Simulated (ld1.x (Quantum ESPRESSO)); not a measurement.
# A PAW potential for F, from input to tests

Task: generate the file, and judge it by its errors in other configurations, its logarithmic derivatives, its ghosts and its cutoff.

Method: ld1.x (Quantum ESPRESSO) 7.5, PBE, scalar-relativistic.

## 1. The atom and the settings

The settings as typed:

- element: fluorine (F, Z = 9)
- type: PAW
- frozen core: [He]
- valence charge: 7
- reference configuration: 2s2 2p5
- partial waves: 2s (bound): rcut 0.50, rcutus 0.60 bohr; 2s channel at -1.2 Ry: rcut 0.50, rcutus 0.60 bohr; 2p (bound): rcut 1.45, rcutus 2.00 bohr; 2p channel at 3 Ry: rcut 1.45, rcutus 2.00 bohr; 3d channel at -0.15 Ry: rcut 1.30, rcutus 1.55 bohr
- local potential: all-electron potential smoothed inside 2.00 bohr (lloc = -1)
- core correction: Bessel-smoothed model core inside 0.35 bohr
- augmentation charge: GAUSS, radius 0.50 bohr

The outer shells as boxes (Hund's rule for the drawing; the calculation is spin-unpolarised):

```
[He] core
2s [↑↓]
2p [↑↓][↑↓][↑ ]
```

An earlier all-electron run gives the scale for the radii.

All-electron outer shells of the reference configuration (PBE, scalar-relativistic, ld1.x):

```tsv
shell	level (eV)	outermost node (bohr)	outermost maximum (bohr)
1s	-663.37	–	0.11
2s	-29.90	0.24	0.76
2p	-11.11	–	0.71
```

## 2. Generation

The input, F.in:

```
 &input
   title='F', zed=9., rel=1, dft='PBE', iswitch=3,
   config='[He] 2s2 2p5 3d-2',
   nld=3, rlderiv=2.20, eminld=-4.0, emaxld=5.0, deld=0.02
 /
 &inputp
   pseudotype=3, lpaw=.true., tm=.true., lloc=-1, rcloc=2.00,
   nlcc=.true., new_core_ps=.true., rcore=0.35,
   which_augfun='GAUSS', rmatch_augfun=0.50,
   file_pseudopw='F.UPF', file_wfcaegen='ae.wfc', file_wfcncgen='nc.wfc', file_beta='beta', file_chi='chi', file_wfcusgen='us.wfc'
 /
5
2S  1  0   2.00   0.00  0.50  0.60  0.0
2S  1  0   0.00  -1.20  0.50  0.60  0.0
2P  2  1   5.00   0.00  1.45  2.00  0.0
2P  2  1   0.00   3.00  1.45  2.00  0.0
3D  3  2  -2.00  -0.15  1.30  1.55  0.0
 &test
   configts(1)='2s2 2p5'
 /
```

The run is started by

```
$ ld1.x < F.in > F.out
```

Output in F.out (without the banner and most projector matrices):

```text
     Program LD1 v.7.5

     !!!!!!!!!!!!!!!!!!! WARNING !!!!!!!!!!!!!!!!!!!!!!!
     Message from routine ld1_readin:
     US requires at least two energies per channel 3D
     !!!!!!!!!!!!!!!!!!!!!!!!!!!!!!!!!!!!!!!!!!!!!!!!!!!
     --------------------------- All-electron run ----------------------------

     F
     scalar relativistic calculation

     atomic number is  9.00
     dft =PBE   lsd =0 sic =0 latt =0  beta=0.20 tr2=1.0E-14
     Exchange-correlation= PBE
                           (   1   4   3   4   0   0   0)
     mesh =1105 r(mesh) =  99.76081 a.u. xmin = -7.00 dx = 0.01250
     1 Ry =  13.60569312 eV, c = 137.03599908

     n l     nl                  e(Ry)          e(Ha)          e(eV)
     1 0     1S 1( 2.00)       -48.7570       -24.3785      -663.3734
     2 0     2S 1( 2.00)        -2.1976        -1.0988       -29.8996
     2 1     2P 1( 5.00)        -0.8167        -0.4083       -11.1117

     final scf error:  6.3E-15 reached in  26 iterations

     Etot =    -199.489330 Ry,     -99.744665 Ha,   -2714.190600 eV

     Ekin =     199.322998 Ry,      99.661499 Ha,    2711.927538 eV
     Encl =    -477.724055 Ry,    -238.862027 Ha,   -6499.766885 eV
     Eh   =      99.339620 Ry,      49.669810 Ha,    1351.584389 eV
     Exc  =     -20.427893 Ry,     -10.213946 Ha,    -277.935642 eV

     normalization and overlap integrals

     s(1S/1S) =  1.000000  <r> =   0.1763  <r2> =    0.0420  r(max) =   0.1139
     s(2S/2S) =  1.000000  <r> =   1.0034  <r2> =    1.2282  r(max) =   0.7617
     s(2P/2P) =  1.000000  <r> =   1.1050  <r2> =    1.6384  r(max) =   0.7066

     ------------------------ End of All-electron run ------------------------

     --------------------- Generating PAW atomic setup --------------------

      Generating local potential from pseudized AE potential:
      Matching radius rcloc =   2.0000

      Local pseudo, rcloc= 2.019 Estimated cut-off energy=     6.07 Ry

      Computing core charge for nlcc:

       r > 0.35 : true rho core
      Core charge pseudized with two Bessel functions
      Integrated core pseudo-charge :   1.10
      Wfc-us  2S rcutus= 0.593  Estimated cut-off energy=   118.71 Ry
      Wfc-us  2S rcutus= 0.593  Estimated cut-off energy=   119.99 Ry
      Wfc-us  2P rcutus= 2.019  Estimated cut-off energy=    20.03 Ry
      Wfc-us  2P rcutus= 2.019  Estimated cut-off energy=    18.77 Ry
      Wfc-us  3D rcutus= 1.534  Estimated cut-off energy=    42.80 Ry

     Required augmentation: GAUSS   radius:    0.500000
     Message from routine us2paw:
     GAUSS augmentation functions are ususally harder than BESSEL; use BESSEL instead unless you have discontinuity in local potential

     Estimated PAW energy =  -59.076592 Ryd

     The PAW screened D coefficients
    -1.95454    -2.21373     0.00000     0.00000     0.00000
    -2.21373    -2.52437     0.00000     0.00000     0.00000
     0.00000     0.00000    -1.30046     0.09722     0.00000
     0.00000     0.00000     0.09722     0.46224     0.00000
     0.00000     0.00000     0.00000     0.00000    -0.13268

     The PAW descreened D coefficients (US)
    -0.73893    -0.77004     0.00000     0.00000     0.00000
    -0.77004    -0.80771     0.00000     0.00000     0.00000
     0.00000     0.00000     5.89789     3.41758     0.00000
     0.00000     0.00000     3.41758     1.34908     0.00000
     0.00000     0.00000     0.00000     0.00000    -0.12983

     ------------------- End of pseudopotential generation -------------------

     [... the all-electron block is printed once more ...]


     Computing logarithmic derivative in   2.19031
     Computing logarithmic derivative in   2.19031
     Computing the partial wave expansion
     R is outside the sphere for l=    0 j= 0.00
     R is outside the sphere for l=    0 j= 0.00
     R is outside the sphere for l=    1 j= 0.00
     R is outside the sphere for l=    1 j= 0.00
     R is outside the sphere for l=    2 j= 0.00

     ---------------------- Testing the pseudopotential ----------------------

     F
     scalar relativistic calculation

     atomic number is  9.00   valence charge is  7.00
     dft = SLA  PW   PBX  PBC   lsd =0 sic =0 latt =0  beta=0.20 tr2=1.0E-14
     mesh =1105 r(mesh) =  99.76081 xmin = -7.00 dx = 0.01250

     n l     nl             e AE (Ry)        e PS (Ry)    De AE-PS (Ry)
     1 0     2S   1( 2.00)       -2.19758       -2.19758       -0.00000
     2 1     2P   1( 5.00)       -0.81670       -0.81670       -0.00000

     eps = 1.1E-15  iter =  6

     Etot =    -199.489330 Ry,     -99.744665 Ha,   -2714.190600 eV
     Etotps =   -59.076591 Ry,     -29.538296 Ha,    -803.777970 eV

     Ekin =      50.391814 Ry,      25.195907 Ha,     685.615555 eV
     Encl =    -131.495847 Ry,     -65.747923 Ha,   -1789.092140 eV
     Ehrt =      42.455336 Ry,      21.227668 Ha,     577.634270 eV
     Ecxc =     -20.427894 Ry,     -10.213947 Ha,    -277.935655 eV
     (Ecc =      -3.615170 Ry,      -1.807585 Ha,     -49.186894 eV)

     ---------------------- End of pseudopotential test ----------------------
```

Run time: 1.1 s. Hardware: 1 thread of Neoverse-V2, shared host. (Generation and the later configuration tests together.)

All-electron and pseudo partial waves u(r) = r·R(r), from the program's wave files:

| r (bohr) | 2p AE | 2p PS |
| --- | --- | --- |
| 0.100 | 0.1387 | 0.0106 |
| 0.200 | 0.3738 | 0.0416 |
| 0.300 | 0.5837 | 0.0906 |
| 0.400 | 0.7381 | 0.1541 |
| 0.500 | 0.8375 | 0.2273 |
| 0.600 | 0.8898 | 0.3051 |
| 0.700 | 0.9060 | 0.3821 |
| 0.800 | 0.8964 | 0.4532 |
| 0.900 | 0.8695 | 0.5142 |
| 1.000 | 0.8317 | 0.5618 |
| 1.100 | 0.7875 | 0.5939 |
| 1.200 | 0.7400 | 0.6100 |
| 1.300 | 0.6916 | 0.6108 |
| 1.400 | 0.6435 | 0.5980 |
| 1.500 | 0.5969 | 0.5743 |
| 1.600 | 0.5522 | 0.5429 |
| 1.700 | 0.5098 | 0.5070 |
| 1.800 | 0.4700 | 0.4695 |
| 1.900 | 0.4327 | 0.4327 |
| 2.000 | 0.3980 | 0.3980 |
| 2.100 | 0.3658 | 0.3658 |
| 2.200 | 0.3360 | 0.3360 |
| 2.300 | 0.3086 | 0.3086 |
| 2.400 | 0.2832 | 0.2832 |
| 2.500 | 0.2598 | 0.2598 |
| 2.600 | 0.2383 | 0.2383 |

## 3. Testing the new file in other configurations

The input, F.test.in:

```
 &input
   title='F', zed=9., rel=1, dft='PBE', iswitch=2,
   config='[He] 2s2 2p5 3d-2'
 /
 &test
   file_pseudo='F.UPF', nconf=8,
   configts(1)='2s2 2p5',
   configts(2)='2s2 2p4',
   configts(3)='2s2 2p3',
   configts(4)='2s2 2p2',
   configts(5)='2s2 2p5.3',
   configts(6)='2s1 2p6',
   configts(7)='2s1 2p5',
   configts(8)='2s2 2p4.5'
 /
```

The run is started by

```
$ ld1.x < F.test.in > F.test.out
```

F.test.out, the pseudopotential blocks, each with the warnings that came before it:

```text
     ---------------------- Testing the pseudopotential ----------------------

     F
     scalar relativistic calculation

     atomic number is  9.00   valence charge is  7.00
     dft =SLA  PW   PBX  PBC   lsd =0 sic =0 latt =0  beta=0.20 tr2=1.0E-14
     mesh =1105 r(mesh) =  99.76081 xmin = -7.00 dx = 0.01250

     n l     nl             e AE (Ry)        e PS (Ry)    De AE-PS (Ry)
     1 0     2S   1( 2.00)       -2.19758       -2.19758       -0.00000
     2 1     2P   1( 5.00)       -0.81670       -0.81670       -0.00000

     eps = 1.2E-15  iter =  6

     Etot =    -199.489330 Ry,     -99.744665 Ha,   -2714.190600 eV
     Etotps =   -59.076591 Ry,     -29.538296 Ha,    -803.777970 eV

     Ekin =      50.391814 Ry,      25.195907 Ha,     685.615555 eV
     Encl =    -131.495847 Ry,     -65.747923 Ha,   -1789.092140 eV
     Ehrt =      42.455336 Ry,      21.227668 Ha,     577.634270 eV
     Ecxc =     -20.427894 Ry,     -10.213947 Ha,    -277.935655 eV
     (Ecc =      -3.615170 Ry,      -1.807585 Ha,     -49.186894 eV)

     ---------------------- End of pseudopotential test ----------------------

     Warning: n=2, l=1 expected 0 nodes, found 1
     ---------------------- Testing the pseudopotential ----------------------

     F
     scalar relativistic calculation

     atomic number is  9.00   valence charge is  7.00
     dft =SLA  PW   PBX  PBC   lsd =0 sic =0 latt =0  beta=0.20 tr2=1.0E-14
     mesh =1105 r(mesh) =  99.76081 xmin = -7.00 dx = 0.01250

     n l     nl             e AE (Ry)        e PS (Ry)    De AE-PS (Ry)
     1 0     2S   1( 2.00)       -3.48292       -3.51165        0.02873  !
     2 1     2P   1( 4.00)       -2.08065       -2.04666       -0.03399  !

     eps = 8.2E-15  iter = 24

     Etot =    -198.064175 Ry,     -99.032088 Ha,   -2694.800384 eV
     Etotps =   -57.663355 Ry,     -28.831677 Ha,    -784.549909 eV
     dEtot_ae =       1.425155 Ry
     dEtot_ps =       1.413236 Ry,   Delta E=       0.011918 Ry

     Ekin =      47.507762 Ry,      23.753881 Ha,     646.376025 eV
     Encl =    -119.792626 Ry,     -59.896313 Ha,   -1629.861705 eV
     Ehrt =      33.991520 Ry,      16.995760 Ha,     462.478196 eV
     Ecxc =     -19.370011 Ry,      -9.685006 Ha,    -263.542426 eV
     (Ecc =      -3.615170 Ry,      -1.807585 Ha,     -49.186894 eV)

     ---------------------- End of pseudopotential test ----------------------

     ---------------------- Testing the pseudopotential ----------------------

     F
     scalar relativistic calculation

     atomic number is  9.00   valence charge is  7.00
     dft =SLA  PW   PBX  PBC   lsd =0 sic =0 latt =0  beta=0.20 tr2=1.0E-14
     mesh =1105 r(mesh) =  99.76081 xmin = -7.00 dx = 0.01250

     n l     nl             e AE (Ry)        e PS (Ry)    De AE-PS (Ry)
     1 0     2S   1( 2.00)       -4.99731       -5.07687        0.07956  !
     2 1     2P   1( 3.00)       -3.60167       -3.44911       -0.15256  !

     eps = 2.1E-16  iter = 20

     Etot =    -195.242940 Ry,     -97.621470 Ha,   -2656.415526 eV
     Etotps =   -54.925901 Ry,     -27.462950 Ha,    -747.304951 eV
     dEtot_ae =       4.246390 Ry
     dEtot_ps =       4.150690 Ry,   Delta E=       0.095699 Ry

     Ekin =      42.146585 Ry,      21.073292 Ha,     573.433496 eV
     Encl =    -104.560397 Ry,     -52.280198 Ha,   -1422.616672 eV
     Ehrt =      25.585251 Ry,      12.792626 Ha,     348.105080 eV
     Ecxc =     -18.097340 Ry,      -9.048670 Ha,    -246.226855 eV
     (Ecc =      -3.615170 Ry,      -1.807585 Ha,     -49.186894 eV)

     ---------------------- End of pseudopotential test ----------------------

     Warning: n=1, l=0 expected 0 nodes, found 1
     ---------------------- Testing the pseudopotential ----------------------

     F
     scalar relativistic calculation

     atomic number is  9.00   valence charge is  7.00
     dft =SLA  PW   PBX  PBC   lsd =0 sic =0 latt =0  beta=0.20 tr2=1.0E-14
     mesh =1105 r(mesh) =  99.76081 xmin = -7.00 dx = 0.01250

     n l     nl             e AE (Ry)        e PS (Ry)    De AE-PS (Ry)
     1 0     2S   1( 2.00)       -6.70364       -6.88516        0.18152  !
     2 1     2P   1( 2.00)       -5.34782       -4.93311       -0.41471  !

     eps = 1.6E-15  iter = 18

     Etot =    -190.786158 Ry,     -95.393079 Ha,   -2595.777923 eV
     Etotps =   -50.737777 Ry,     -25.368889 Ha,    -690.322627 eV
     dEtot_ae =       8.703171 Ry
     dEtot_ps =       8.338814 Ry,   Delta E=       0.364357 Ry

     Ekin =      34.499452 Ry,      17.249726 Ha,     469.388956 eV
     Encl =     -86.375371 Ry,     -43.187686 Ha,   -1175.196795 eV
     Ehrt =      17.856007 Ry,       8.928004 Ha,     242.943356 eV
     Ecxc =     -16.717865 Ry,      -8.358933 Ha,    -227.458144 eV
     (Ecc =      -3.615170 Ry,      -1.807585 Ha,     -49.186894 eV)

     ---------------------- End of pseudopotential test ----------------------

     ---------------------- Testing the pseudopotential ----------------------

     F
     scalar relativistic calculation

     atomic number is  9.00   valence charge is  7.00
     dft =SLA  PW   PBX  PBC   lsd =0 sic =0 latt =0  beta=0.20 tr2=1.0E-14
     mesh =1105 r(mesh) =  99.76081 xmin = -7.00 dx = 0.01250

     n l     nl             e AE (Ry)        e PS (Ry)    De AE-PS (Ry)
     1 0     2S   1( 2.00)       -1.86725       -1.86103       -0.00622  !
     2 1     2P   1( 5.30)       -0.49676       -0.49780        0.00103

     eps = 1.9E-15  iter = 12

     Etot =    -199.685554 Ry,     -99.842777 Ha,   -2716.860368 eV
     Etotps =   -59.273069 Ry,     -29.636534 Ha,    -806.451182 eV
     dEtot_ae =      -0.196224 Ry
     dEtot_ps =      -0.196477 Ry,   Delta E=       0.000253 Ry

     Ekin =      50.790662 Ry,      25.395331 Ha,     691.042162 eV
     Encl =    -134.228070 Ry,     -67.114035 Ha,   -1826.265928 eV
     Ehrt =      44.848667 Ry,      22.424334 Ha,     610.197206 eV
     Ecxc =     -20.684328 Ry,     -10.342164 Ha,    -281.424622 eV
     (Ecc =      -3.615170 Ry,      -1.807585 Ha,     -49.186894 eV)

     ---------------------- End of pseudopotential test ----------------------

     ---------------------- Testing the pseudopotential ----------------------

     F
     scalar relativistic calculation

     atomic number is  9.00   valence charge is  7.00
     dft =SLA  PW   PBX  PBC   lsd =0 sic =0 latt =0  beta=0.20 tr2=1.0E-14
     mesh =1105 r(mesh) =  99.76081 xmin = -7.00 dx = 0.01250

     n l     nl             e AE (Ry)        e PS (Ry)    De AE-PS (Ry)
     1 0     2S   1( 1.00)       -2.23280       -2.21525       -0.01756  !
     2 1     2P   1( 6.00)       -0.84819       -0.85776        0.00956  !

     eps = 5.7E-15  iter = 13

     Etot =    -198.106554 Ry,     -99.053277 Ha,   -2695.376983 eV
     Etotps =   -57.719191 Ry,     -28.859595 Ha,    -785.309599 eV
     dEtot_ae =       1.382775 Ry
     dEtot_ps =       1.357400 Ry,   Delta E=       0.025375 Ry

     Ekin =      50.552577 Ry,      25.276288 Ha,     687.802847 eV
     Encl =    -130.130855 Ry,     -65.065427 Ha,   -1770.520476 eV
     Ehrt =      42.206786 Ry,      21.103393 Ha,     574.252578 eV
     Ecxc =     -20.347699 Ry,     -10.173849 Ha,    -276.844548 eV
     (Ecc =      -3.615170 Ry,      -1.807585 Ha,     -49.186894 eV)

     ---------------------- End of pseudopotential test ----------------------

     ---------------------- Testing the pseudopotential ----------------------

     F
     scalar relativistic calculation

     atomic number is  9.00   valence charge is  7.00
     dft =SLA  PW   PBX  PBC   lsd =0 sic =0 latt =0  beta=0.20 tr2=1.0E-14
     mesh =1105 r(mesh) =  99.76081 xmin = -7.00 dx = 0.01250

     n l     nl             e AE (Ry)        e PS (Ry)    De AE-PS (Ry)
     1 0     2S   1( 1.00)       -3.49542       -3.48593       -0.00950  !
     2 1     2P   1( 5.00)       -2.08974       -2.10779        0.01806  !

     eps = 1.5E-15  iter = 11

     Etot =    -196.660171 Ry,     -98.330085 Ha,   -2675.697932 eV
     Etotps =   -56.257555 Ry,     -28.128778 Ha,    -765.423035 eV
     dEtot_ae =       2.829159 Ry
     dEtot_ps =       2.819036 Ry,   Delta E=       0.010123 Ry

     Ekin =      48.455459 Ry,      24.227730 Ha,     659.270105 eV
     Encl =    -119.169410 Ry,     -59.584705 Ha,   -1621.382427 eV
     Ehrt =      33.771541 Ry,      16.885771 Ha,     459.485227 eV
     Ecxc =     -19.315145 Ry,      -9.657573 Ha,    -262.795941 eV
     (Ecc =      -3.615170 Ry,      -1.807585 Ha,     -49.186894 eV)

     ---------------------- End of pseudopotential test ----------------------

     ---------------------- Testing the pseudopotential ----------------------

     F
     scalar relativistic calculation

     atomic number is  9.00   valence charge is  7.00
     dft =SLA  PW   PBX  PBC   lsd =0 sic =0 latt =0  beta=0.20 tr2=1.0E-14
     mesh =1105 r(mesh) =  99.76081 xmin = -7.00 dx = 0.01250

     n l     nl             e AE (Ry)        e PS (Ry)    De AE-PS (Ry)
     1 0     2S   1( 2.00)       -2.80814       -2.82081        0.01267  !
     2 1     2P   1( 4.50)       -1.41356       -1.40396       -0.00960  !

     eps = 6.6E-15  iter = 12

     Etot =    -198.934914 Ry,     -99.467457 Ha,   -2706.647396 eV
     Etotps =   -58.524014 Ry,     -29.262007 Ha,    -796.259781 eV
     dEtot_ae =       0.554415 Ry
     dEtot_ps =       0.552577 Ry,   Delta E=       0.001839 Ry

     Ekin =      49.258531 Ry,      24.629266 Ha,     670.196461 eV
     Encl =    -126.121179 Ry,     -63.060589 Ha,   -1715.966053 eV
     Ehrt =      38.271782 Ry,      19.135891 Ha,     520.714126 eV
     Ecxc =     -19.933150 Ry,      -9.966575 Ha,    -271.204315 eV
     (Ecc =      -3.615170 Ry,      -1.807585 Ha,     -49.186894 eV)

     ---------------------- End of pseudopotential test ----------------------
```

Energies count from the reference configuration 2s2 2p5; the error is all-electron less pseudo. A star marks tests that logged a warning.

```tsv
valence configuration	charge	ΔE all-electron (eV)	error AE − PS (meV)
2s2 2p4 *	+1	19.390	+162
2s2 2p3	+2	57.775	+1302
2s2 2p2 *	+3	118.413	+4957
2s2 2p5.3	-0.3	-2.670	+3.4
2s1 2p6	0	18.814	+345
2s1 2p5	+1	38.493	+138
2s2 2p4.5	+0.5	7.543	+25
```

## 4. Does it scatter like the atom?

Taken from the files of the generation run. The phase is arctan(r·u′/u) with u = r·R, unwrapped, with energies in Ry. A pole is an energy at which the radial function vanishes at the test radius. The pseudo phase is shifted by a multiple of π to meet the all-electron one at the reference energy. Levels narrower than the energy grid can be missing from the poles. The last column is the largest difference on the grid between −1 and +1 Ry.

| channel | radius (bohr) | reference (Ry) | poles AE | poles PS | window around the reference with phases within 0.05 rad (Ry) | largest difference near zero (rad) |
| --- | --- | --- | --- | --- | --- | --- |
| s | 2.19 | -2.20 | -2.02 | -2.02 | the whole range | 0.000 |
| p | 2.19 | -0.82 | -0.54 | -0.54 | the whole range | 0.022 |
| d | 2.19 | -0.15 | 4.72 | 4.80 | the whole range | 0.000 |

Phases (rad) along the scan:

| E (Ry) | p AE | p PS | d AE | d PS |
| --- | --- | --- | --- | --- |
| -4.00 | 1.338 | 1.346 | 1.367 | 1.367 |
| -3.52 | 1.321 | 1.329 | 1.357 | 1.357 |
| -3.04 | 1.298 | 1.308 | 1.345 | 1.345 |
| -2.56 | 1.268 | 1.278 | 1.331 | 1.331 |
| -2.08 | 1.218 | 1.231 | 1.314 | 1.314 |
| -1.60 | 1.117 | 1.133 | 1.293 | 1.293 |
| -1.12 | 0.642 | 0.668 | 1.267 | 1.267 |
| -0.64 | -1.474 | -1.470 | 1.232 | 1.232 |
| -0.16 | -1.752 | -1.741 | 1.185 | 1.185 |
| 0.32 | -1.872 | -1.855 | 1.115 | 1.115 |
| 0.80 | -1.990 | -1.968 | 1.000 | 1.000 |
| 1.28 | -2.164 | -2.135 | 0.784 | 0.785 |
| 1.76 | -2.501 | -2.463 | 0.316 | 0.319 |
| 2.24 | -3.193 | -3.164 | -0.478 | -0.470 |
| 2.72 | -3.915 | -3.913 | -1.027 | -1.020 |
| 3.20 | -4.272 | -4.271 | -1.281 | -1.274 |
| 3.68 | -4.445 | -4.440 | -1.415 | -1.409 |
| 4.16 | -4.544 | -4.535 | -1.500 | -1.493 |
| 4.64 | -4.610 | -4.596 | -1.561 | -1.554 |

## 5. Plane-wave convergence, by spherical Bessel functions

This step uses the generator's waves and projectors in a separate script. Basis: spherical Bessel functions vanishing at 20 bohr, q² up to the cutoff; potential fixed at the reference.

All-electron valence levels (Ry): 2s -2.1976, 2p -0.8167. The lowest levels of each channel (Ry) by cutoff; the last column sums, over occupied levels, occupation times the distance from the level at 400 Ry. A positive value at high cutoff is not a bound level.

| cutoff (Ry) | s #1 | p #1 | d #1 | f #1 | Σ f·Δε (mRy) |
| --- | --- | --- | --- | --- | --- |
| 8 | -1.9248 | -0.5228 | 0.0806 | 0.1213 | 2016.1 |
| 21 | -2.0132 | -0.8165 | 0.0806 | 0.1213 | 370.3 |
| 45 | -2.0922 | -0.8168 | 0.0806 | 0.1213 | 211.0 |
| 70 | -2.1684 | -0.8168 | 0.0806 | 0.1213 | 58.6 |
| 100 | -2.1938 | -0.8168 | 0.0806 | 0.1213 | 7.8 |
| 120 | -2.1968 | -0.8168 | 0.0806 | 0.1213 | 1.8 |
| 180 | -2.1973 | -0.8168 | 0.0806 | 0.1213 | 0.8 |
| 230 | -2.1976 | -0.8168 | 0.0806 | 0.1213 | 0.2 |
| 400 | -2.1977 | -0.8168 | 0.0806 | 0.1213 | 0.0 |

The sum stays within 10 mRy from 100 Ry and within 1 mRy from 180 Ry. The sum leaves out empty levels, which can need more. Ghost test: no level below the all-electron spectrum of its channel (s, p, d, f tested).

## 6. Outcome

| quantity | value |
| --- | --- |
| cutoffs for 10 and 1 mRy, occupied levels | 100 Ry and 180 Ry |
| bound ghosts | none found |
| largest test error (AE − PS) | +4957 meV, for 2s2 2p2 (one of 2 tests with a warning) |
| largest phase difference near zero energy, channels read | 0.022 rad |
| lowest eigenvalue of the overlap (Bessel basis) | 0.886 (p) |

By total energies transferability is poor: the largest error is 4957 meV on 118.4 eV, for 2s2 2p2. That test lies far up in energy; among those under 40 eV, nearer to bonding, the largest error is 345 meV. The potential is hard: the looser tolerance needs 100 Ry. The slowest occupied level is 2s: taken alone it needs 120 Ry to come within 1 mRy, against 18 Ry for 2p. The Bessel-basis test finds no level below the valence levels. Near zero energy the phases of the channels with partial waves agree within 0.022 rad.
